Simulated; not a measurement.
# Mg started in the widest void in zincblende AlAs, 65 atoms, charge +2, part 2 of 2

PAW. The steps go on from the part before.

**3. HSE06 on the final geometry**

in.yaml reads:

```yaml
crystal:
  lattice:
    - [11.348197, 0.000000, 0.000000]
    - [0.000000, 11.348197, 0.000000]
    - [0.000000, 0.000000, 11.348197]
  atoms:
    - { symbol: Al, position: [0.999776, 0.999186, 0.999278] }
    - { symbol: Al, position: [0.997826, 0.997409, 0.497381] }
    - { symbol: Al, position: [0.997783, 0.497322, 0.997481] }
    - { symbol: Al, position: [0.001161, 0.501063, 0.501077] }
    - { symbol: Al, position: [0.497772, 0.997043, 0.997327] }
    - { symbol: Al, position: [0.501534, 0.000572, 0.500952] }
    - { symbol: Al, position: [0.501429, 0.500798, 0.000803] }
    - { symbol: Al, position: [0.513789, 0.513167, 0.513428] }
    - { symbol: Al, position: [0.248674, 0.248155, 0.000272] }
    - { symbol: Al, position: [0.238627, 0.238097, 0.511680] }
    - { symbol: Al, position: [0.251616, 0.751769, 0.997495] }
    - { symbol: Al, position: [0.249342, 0.749330, 0.501271] }
    - { symbol: Al, position: [0.752449, 0.251004, 0.997586] }
    - { symbol: Al, position: [0.749934, 0.248754, 0.501282] }
    - { symbol: Al, position: [0.750557, 0.749862, 0.999838] }
    - { symbol: Al, position: [0.753462, 0.752916, 0.498120] }
    - { symbol: Al, position: [0.248755, 0.999978, 0.248385] }
    - { symbol: Al, position: [0.251732, 0.997411, 0.752053] }
    - { symbol: Al, position: [0.238598, 0.511411, 0.238282] }
    - { symbol: Al, position: [0.249284, 0.501153, 0.749490] }
    - { symbol: Al, position: [0.752461, 0.997309, 0.251136] }
    - { symbol: Al, position: [0.750556, 0.999923, 0.750008] }
    - { symbol: Al, position: [0.749848, 0.501013, 0.248863] }
    - { symbol: Al, position: [0.753471, 0.497965, 0.753085] }
    - { symbol: Al, position: [0.000683, 0.248262, 0.248465] }
    - { symbol: Al, position: [0.997972, 0.251180, 0.752115] }
    - { symbol: Al, position: [0.997902, 0.751966, 0.251219] }
    - { symbol: Al, position: [0.000421, 0.750075, 0.749994] }
    - { symbol: Al, position: [0.511954, 0.237818, 0.238175] }
    - { symbol: Al, position: [0.501700, 0.248666, 0.749436] }
    - { symbol: Al, position: [0.501665, 0.749097, 0.248765] }
    - { symbol: Al, position: [0.498670, 0.752873, 0.752998] }
    - { symbol: As, position: [0.124453, 0.123883, 0.124181] }
    - { symbol: As, position: [0.117471, 0.116892, 0.631978] }
    - { symbol: As, position: [0.117510, 0.631660, 0.117187] }
    - { symbol: As, position: [0.125170, 0.625372, 0.625507] }
    - { symbol: As, position: [0.632202, 0.116778, 0.117009] }
    - { symbol: As, position: [0.625867, 0.124532, 0.625393] }
    - { symbol: As, position: [0.626016, 0.625259, 0.124577] }
    - { symbol: As, position: [0.635022, 0.634319, 0.634487] }
    - { symbol: As, position: [0.374968, 0.374426, 0.127601] }
    - { symbol: As, position: [0.375750, 0.375202, 0.622596] }
    - { symbol: As, position: [0.375160, 0.874412, 0.126226] }
    - { symbol: As, position: [0.375656, 0.874995, 0.623874] }
    - { symbol: As, position: [0.875106, 0.374590, 0.126180] }
    - { symbol: As, position: [0.875644, 0.375041, 0.623839] }
    - { symbol: As, position: [0.875336, 0.874726, 0.124501] }
    - { symbol: As, position: [0.875894, 0.875403, 0.625709] }
    - { symbol: As, position: [0.374924, 0.127359, 0.374761] }
    - { symbol: As, position: [0.375247, 0.126086, 0.874737] }
    - { symbol: As, position: [0.375730, 0.622259, 0.375365] }
    - { symbol: As, position: [0.375698, 0.623708, 0.875170] }
    - { symbol: As, position: [0.874981, 0.126029, 0.374739] }
    - { symbol: As, position: [0.875352, 0.124508, 0.874909] }
    - { symbol: As, position: [0.875531, 0.623714, 0.375083] }
    - { symbol: As, position: [0.876068, 0.625669, 0.875358] }
    - { symbol: As, position: [0.127986, 0.374534, 0.374779] }
    - { symbol: As, position: [0.126631, 0.374736, 0.874771] }
    - { symbol: As, position: [0.126558, 0.874481, 0.374897] }
    - { symbol: As, position: [0.125123, 0.874757, 0.874939] }
    - { symbol: As, position: [0.622923, 0.375058, 0.375310] }
    - { symbol: As, position: [0.624294, 0.374971, 0.875180] }
    - { symbol: As, position: [0.624217, 0.874882, 0.375062] }
    - { symbol: As, position: [0.626322, 0.875373, 0.875385] }
    - { symbol: Mg, position: [0.376126, 0.375583, 0.375747] }
  symmetry: { detect: false }
kpoints:
  mp_grid: { grid: [1, 1, 1], shift: [0.25, 0.25, 0.25] }
hamiltonian:
  xc: hse06
total_charge: 2
scf:
  occupations: { method: fermi_dirac, width: 0.01 }
output:
  forces: true
  eigenvalues: true
  populations: true
  charged_corrections: { epsilon: 10.1 }
  eigenstates: { kpoints: [[0.25, 0.25, 0.25]], e_range: [-6.0, 6.0], localisation: true }
```

The run is started by

```
$ dft run in.yaml --threads 8 --pin off --max-ram 118750MiB --runs-dir r --events-out ev --progress --plain --backend cuda --devices 0, --max-vram 170GiB
```

The log of this run was not kept. Its report gave:

| item | value |
| --- | --- |
| plane waves | 28425 |
| k points | 1 |
| bands | 357 |
| electrons | 584 |
| SCF iterations | 22 |
| outer exchange loops | 2 |
| free energy (eV) | -174619.9138 |
| E at zero smearing (eV) | -174619.9138 |
| Fermi energy (eV) | 7.015 |
| largest force (eV/Å) | 0.125 on atom 40 |
| monopole term (eV) | 0.713 |

Run time: 22 s. Hardware: 1 × NVIDIA GB200 with 8 threads of Arm Neoverse-V2, shared host; peak host memory 4.4 GiB.

At the single k point (¼, ¼, ¼) the filled levels end at 5.787 eV and the empty ones begin at 8.237 eV, a spacing of 2.45 eV.

The states next to the gap (eigenstates.tsv), from the top filled level:

| level (eV) | spin | filling | atoms sharing it | main element | its share | largest atom |
| --- | --- | --- | --- | --- | --- | --- |
| -0.36 | both | 2.00 | 45.0 | As | 0.71 | – |
| -0.36 | both | 2.00 | 45.0 | As | 0.71 | – |
| -0.32 | both | 2.00 | 46.5 | As | 0.71 | – |
| 0.00 | both | 2.00 | 51.9 | As | 0.73 | – |
| 0.00 | both | 2.00 | 51.9 | As | 0.73 | – |
| 2.45 | both | 0.00 | 34.5 | Al | 0.52 | Mg65 (0.12) |
| 2.72 | both | 0.00 | 55.9 | Al | 0.63 | – |
| 2.72 | both | 0.00 | 55.9 | Al | 0.63 | – |

On these atoms HSE06 leaves forces up to 0.12 eV/Å (on As40), as they were relaxed at another level of theory (and may have been on other k points).

**4. Nudged elastic band for the jump**

in.yaml: that of step 3 with these lines changed.

```diff
@@ -75,3 +75,3 @@
 hamiltonian:
-  xc: hse06
+  xc: pbesol
 total_charge: 2
@@ -79,7 +79,72 @@
   occupations: { method: fermi_dirac, width: 0.01 }
-output:
-  forces: true
-  eigenvalues: true
-  populations: true
-  charged_corrections: { epsilon: 10.1 }
-  eigenstates: { kpoints: [[0.25, 0.25, 0.25]], e_range: [-6.0, 6.0], localisation: true }
+neb:
+  images: 5
+  f_tol: 0.06
+  max_iterations: 90
+  relax_end_points: true
+  final_atoms:
+    - { symbol: Al, position: [0.999776, 0.999186, 0.999278] }
+    - { symbol: Al, position: [0.997826, 0.997409, 0.497381] }
+    - { symbol: Al, position: [0.997783, 0.497322, 0.997481] }
+    - { symbol: Al, position: [0.001161, 0.501063, 0.501077] }
+    - { symbol: Al, position: [0.497772, 0.997043, 0.997327] }
+    - { symbol: Al, position: [0.501534, 0.000572, 0.500952] }
+    - { symbol: Al, position: [0.501429, 0.500798, 0.000803] }
+    - { symbol: Al, position: [0.513789, 0.513167, 0.513428] }
+    - { symbol: Al, position: [0.248674, 0.248155, 0.000272] }
+    - { symbol: Al, position: [0.238627, 0.238097, 0.511680] }
+    - { symbol: Al, position: [0.251616, 0.751769, 0.997495] }
+    - { symbol: Al, position: [0.249342, 0.749330, 0.501271] }
+    - { symbol: Al, position: [0.752449, 0.251004, 0.997586] }
+    - { symbol: Al, position: [0.749934, 0.248754, 0.501282] }
+    - { symbol: Al, position: [0.750557, 0.749862, 0.999838] }
+    - { symbol: Al, position: [0.753462, 0.752916, 0.498120] }
+    - { symbol: Al, position: [0.248755, 0.999978, 0.248385] }
+    - { symbol: Al, position: [0.251732, 0.997411, 0.752053] }
+    - { symbol: Al, position: [0.238598, 0.511411, 0.238282] }
+    - { symbol: Al, position: [0.249284, 0.501153, 0.749490] }
+    - { symbol: Al, position: [0.752461, 0.997309, 0.251136] }
+    - { symbol: Al, position: [0.750556, 0.999923, 0.750008] }
+    - { symbol: Al, position: [0.749848, 0.501013, 0.248863] }
+    - { symbol: Al, position: [0.753471, 0.497965, 0.753085] }
+    - { symbol: Al, position: [0.000683, 0.248262, 0.248465] }
+    - { symbol: Al, position: [0.997972, 0.251180, 0.752115] }
+    - { symbol: Al, position: [0.997902, 0.751966, 0.251219] }
+    - { symbol: Al, position: [0.000421, 0.750075, 0.749994] }
+    - { symbol: Al, position: [0.511954, 0.237818, 0.238175] }
+    - { symbol: Al, position: [0.501700, 0.248666, 0.749436] }
+    - { symbol: Al, position: [0.501665, 0.749097, 0.248765] }
+    - { symbol: Al, position: [0.498670, 0.752873, 0.752998] }
+    - { symbol: As, position: [0.124453, 0.123883, 0.124181] }
+    - { symbol: As, position: [0.117471, 0.116892, 0.631978] }
+    - { symbol: As, position: [0.117510, 0.631660, 0.117187] }
+    - { symbol: As, position: [0.125170, 0.625372, 0.625507] }
+    - { symbol: As, position: [0.632202, 0.116778, 0.117009] }
+    - { symbol: As, position: [0.625867, 0.124532, 0.625393] }
+    - { symbol: As, position: [0.626016, 0.625259, 0.124577] }
+    - { symbol: As, position: [0.635022, 0.634319, 0.634487] }
+    - { symbol: As, position: [0.374968, 0.374426, 0.127601] }
+    - { symbol: As, position: [0.375750, 0.375202, 0.622596] }
+    - { symbol: As, position: [0.375160, 0.874412, 0.126226] }
+    - { symbol: As, position: [0.375656, 0.874995, 0.623874] }
+    - { symbol: As, position: [0.875106, 0.374590, 0.126180] }
+    - { symbol: As, position: [0.875644, 0.375041, 0.623839] }
+    - { symbol: As, position: [0.875336, 0.874726, 0.124501] }
+    - { symbol: As, position: [0.875894, 0.875403, 0.625709] }
+    - { symbol: As, position: [0.374924, 0.127359, 0.374761] }
+    - { symbol: As, position: [0.375247, 0.126086, 0.874737] }
+    - { symbol: As, position: [0.375730, 0.622259, 0.375365] }
+    - { symbol: As, position: [0.375698, 0.623708, 0.875170] }
+    - { symbol: As, position: [0.874981, 0.126029, 0.374739] }
+    - { symbol: As, position: [0.875352, 0.124508, 0.874909] }
+    - { symbol: As, position: [0.875531, 0.623714, 0.375083] }
+    - { symbol: As, position: [0.876068, 0.625669, 0.875358] }
+    - { symbol: As, position: [0.127986, 0.374534, 0.374779] }
+    - { symbol: As, position: [0.126631, 0.374736, 0.874771] }
+    - { symbol: As, position: [0.126558, 0.874481, 0.374897] }
+    - { symbol: As, position: [0.125123, 0.874757, 0.874939] }
+    - { symbol: As, position: [0.622923, 0.375058, 0.375310] }
+    - { symbol: As, position: [0.624294, 0.374971, 0.875180] }
+    - { symbol: As, position: [0.624217, 0.874882, 0.375062] }
+    - { symbol: As, position: [0.626322, 0.875373, 0.875385] }
+    - { symbol: Mg, position: [0.501126, 0.500583, 0.250747] }
```

The run is started by

```
$ dft run in.yaml --threads 8 --pin off --max-ram 118750MiB --runs-dir r --events-out ev --progress --plain --backend cuda --devices 0, --max-vram 170GiB
```

Only the run's report was kept, not its log:

| item | value |
| --- | --- |
| plane waves | 28425 |
| k points | 1 |
| bands | 357 |
| electrons | 584 |
| SCF iterations of the last step | 6 |
| free energy (eV) | -172754.7402 |
| E at zero smearing (eV) | -172754.7402 |
| Fermi energy (eV) | 7.021 |
| largest force (eV/Å) | 0.012 on atom 39 |

It took 21 s on 1 × NVIDIA GB200 with 8 threads of Arm Neoverse-V2, shared host; peak host memory 2.9 GiB.

Images of the final band:

| image | path (Å) | energy (eV) | Mg65: x | y | z (Å) |
| --- | --- | --- | --- | --- | --- |
| 0 | 0.00 | 0.000 | 4.269 | 4.262 | 4.264 |
| 1 | 0.47 | 0.159 | 4.455 | 4.449 | 4.074 |
| 2 | 0.93 | 0.560 | 4.701 | 4.694 | 3.824 |
| 3 | 1.40 | 0.775 | 4.958 | 4.951 | 3.561 |
| 4 | 1.89 | 0.509 | 5.234 | 5.227 | 3.280 |
| 5 | 2.38 | -0.010 | 5.497 | 5.491 | 3.012 |
| 6 | 2.88 | -0.189 | 5.673 | 5.666 | 2.833 |

At the highest image the nearest atoms to Mg65 are As61 at 2.47 Å, As51 at 2.47 Å, As41 at 2.48 Å, Al29 at 2.65 Å, Al19 at 2.65 Å.

The barrier read from these images is 0.78 eV, at the single k point (¼, ¼, ¼) in a cell of 65 atoms.

**5. Single point with HSE06**

in.yaml reads:

```yaml
crystal:
  lattice:
    - [11.348197, 0.000000, 0.000000]
    - [0.000000, 11.348197, 0.000000]
    - [0.000000, 0.000000, 11.348197]
  atoms:
    - { symbol: Al, position: [0.998556, 0.997963, 0.998618] }
    - { symbol: Al, position: [0.002082, 0.001488, 0.499716] }
    - { symbol: Al, position: [0.997491, 0.497995, 0.997262] }
    - { symbol: Al, position: [0.999681, 0.499964, 0.500029] }
    - { symbol: Al, position: [0.498588, 0.996898, 0.997262] }
    - { symbol: Al, position: [0.500558, 0.999088, 0.500029] }
    - { symbol: Al, position: [0.499927, 0.499334, 0.998050] }
    - { symbol: Al, position: [0.511784, 0.511193, 0.523281] }
    - { symbol: Al, position: [0.241143, 0.240549, 0.995504] }
    - { symbol: Al, position: [0.252852, 0.252259, 0.497412] }
    - { symbol: Al, position: [0.251982, 0.754027, 0.995388] }
    - { symbol: Al, position: [0.242057, 0.753684, 0.508644] }
    - { symbol: Al, position: [0.754621, 0.251389, 0.995388] }
    - { symbol: Al, position: [0.754278, 0.241463, 0.508644] }
    - { symbol: Al, position: [0.747832, 0.747238, 0.002897] }
    - { symbol: Al, position: [0.755505, 0.754911, 0.498292] }
    - { symbol: Al, position: [0.249808, 0.998534, 0.249526] }
    - { symbol: Al, position: [0.250026, 0.001380, 0.747763] }
    - { symbol: Al, position: [0.228067, 0.509695, 0.239795] }
    - { symbol: Al, position: [0.250325, 0.499837, 0.750778] }
    - { symbol: Al, position: [0.752905, 0.997242, 0.250811] }
    - { symbol: Al, position: [0.750994, 0.998413, 0.751524] }
    - { symbol: Al, position: [0.752942, 0.499885, 0.250275] }
    - { symbol: Al, position: [0.753284, 0.498690, 0.753327] }
    - { symbol: Al, position: [0.999128, 0.249215, 0.249526] }
    - { symbol: Al, position: [0.001974, 0.249432, 0.747763] }
    - { symbol: Al, position: [0.997836, 0.752312, 0.250811] }
    - { symbol: Al, position: [0.999008, 0.750400, 0.751524] }
    - { symbol: Al, position: [0.510290, 0.227473, 0.239796] }
    - { symbol: Al, position: [0.500431, 0.249732, 0.750777] }
    - { symbol: Al, position: [0.500479, 0.752348, 0.250275] }
    - { symbol: Al, position: [0.499284, 0.752690, 0.753327] }
    - { symbol: As, position: [0.121696, 0.121102, 0.126770] }
    - { symbol: As, position: [0.128466, 0.127872, 0.621593] }
    - { symbol: As, position: [0.117074, 0.634544, 0.114504] }
    - { symbol: As, position: [0.122269, 0.622692, 0.628358] }
    - { symbol: As, position: [0.635138, 0.116479, 0.114504] }
    - { symbol: As, position: [0.623286, 0.121675, 0.628358] }
    - { symbol: As, position: [0.621780, 0.621186, 0.128800] }
    - { symbol: As, position: [0.637124, 0.636531, 0.634509] }
    - { symbol: As, position: [0.369611, 0.369017, 0.116836] }
    - { symbol: As, position: [0.377410, 0.376817, 0.624872] }
    - { symbol: As, position: [0.375235, 0.874991, 0.125055] }
    - { symbol: As, position: [0.375801, 0.875213, 0.625418] }
    - { symbol: As, position: [0.875585, 0.374641, 0.125055] }
    - { symbol: As, position: [0.875807, 0.375207, 0.625418] }
    - { symbol: As, position: [0.874159, 0.873565, 0.124300] }
    - { symbol: As, position: [0.878202, 0.877609, 0.625681] }
    - { symbol: As, position: [0.376718, 0.124397, 0.373128] }
    - { symbol: As, position: [0.375245, 0.124413, 0.874295] }
    - { symbol: As, position: [0.370930, 0.632972, 0.380207] }
    - { symbol: As, position: [0.375420, 0.624636, 0.874737] }
    - { symbol: As, position: [0.875504, 0.124583, 0.375175] }
    - { symbol: As, position: [0.877756, 0.124814, 0.872506] }
    - { symbol: As, position: [0.876099, 0.625041, 0.375311] }
    - { symbol: As, position: [0.874336, 0.625952, 0.876859] }
    - { symbol: As, position: [0.124991, 0.376125, 0.373128] }
    - { symbol: As, position: [0.125006, 0.374651, 0.874296] }
    - { symbol: As, position: [0.125177, 0.874910, 0.375175] }
    - { symbol: As, position: [0.125408, 0.877162, 0.872506] }
    - { symbol: As, position: [0.633567, 0.370338, 0.380208] }
    - { symbol: As, position: [0.625229, 0.374827, 0.874737] }
    - { symbol: As, position: [0.625634, 0.875505, 0.375311] }
    - { symbol: As, position: [0.626546, 0.873742, 0.876860] }
    - { symbol: Mg, position: [0.436911, 0.436315, 0.313792] }
  symmetry: { detect: false }
kpoints:
  mp_grid: { grid: [1, 1, 1], shift: [0.25, 0.25, 0.25] }
hamiltonian:
  xc: hse06
total_charge: 2
scf:
  occupations: { method: fermi_dirac, width: 0.01 }
output:
  forces: true
  eigenvalues: true
  populations: true
  charged_corrections: { epsilon: 10.1 }
  eigenstates: { kpoints: [[0.25, 0.25, 0.25]], e_range: [-6.0, 6.0], localisation: true }
```

The run is started by

```
$ dft run in.yaml --threads 8 --pin off --max-ram 118750MiB --runs-dir r --events-out ev --progress --plain --backend cuda --devices 0, --max-vram 170GiB
```

Only the run's report was kept, not its log:

```csv
item,value
plane waves,28425
k points,1
bands,357
electrons,584
SCF iterations,19
outer exchange loops,2
free energy (eV),-174619.1163
E at zero smearing (eV),-174619.1163
Fermi energy (eV),7.032
largest force (eV/Å),0.108 on atom 41
monopole term (eV),0.713
```

Wall time 25 s (1 × NVIDIA GB200 with 8 threads of Arm Neoverse-V2, shared host); peak host memory 4.4 GiB.

At the single k point (¼, ¼, ¼) the filled levels end at 5.786 eV and the empty ones begin at 8.274 eV, a spacing of 2.49 eV.

The states next to the gap (eigenstates.tsv), from the top filled level:

```csv
level (eV),spin,filling,atoms sharing it,main element,its share,largest atom
-0.36,both,2.00,47.2,As,0.71,–
-0.35,both,2.00,43.6,As,0.71,–
-0.34,both,2.00,46.6,As,0.71,–
-0.01,both,2.00,52.2,As,0.73,–
0.00,both,2.00,51.9,As,0.73,–
2.49,both,0.00,33.8,Al,0.52,Mg65 (0.12)
2.66,both,0.00,51.9,Al,0.61,–
2.74,both,0.00,58.2,Al,0.63,–
```

**6. Summary of results**

The summary covers parts 1 to 2.

```
                   level         time  top filled to lowest empty (eV)
      PBEsol, relaxation  4.6 s (GPU)                             1.68
                   HSE06   22 s (GPU)                             2.45
HSE06, at the band's top   25 s (GPU)                             2.49
```

```
                   quantity                             value
                 relaxation  4 recorded steps, 1.55 eV gained
              largest shift                      0.27 Å (Al8)
barrier forwards, backwards                     0.78, 0.96 eV
                       jump                      Mg by 2.45 Å
            band iterations                                 4
    top less start by HSE06                           0.80 eV
```

**Reading.** Relaxation gains 1.55 eV, with shifts up to 0.27 Å (Al8). The PBEsol barrier is 0.78 eV forwards and 0.96 eV back, about 30 times kT at 300 K, without charge corrections. The cell's size and k points aren't converged for it. The top is a first-order saddle. On the same two geometries HSE06 gives 0.80 eV. At the same k points, PBEsol gives a spacing 0.77 eV smaller than the 2.45 eV of HSE06. In a defect cell this spacing can involve defect levels, so it need not be the gap. No spin–orbit coupling is included; with elements this heavy it would shift the edges.
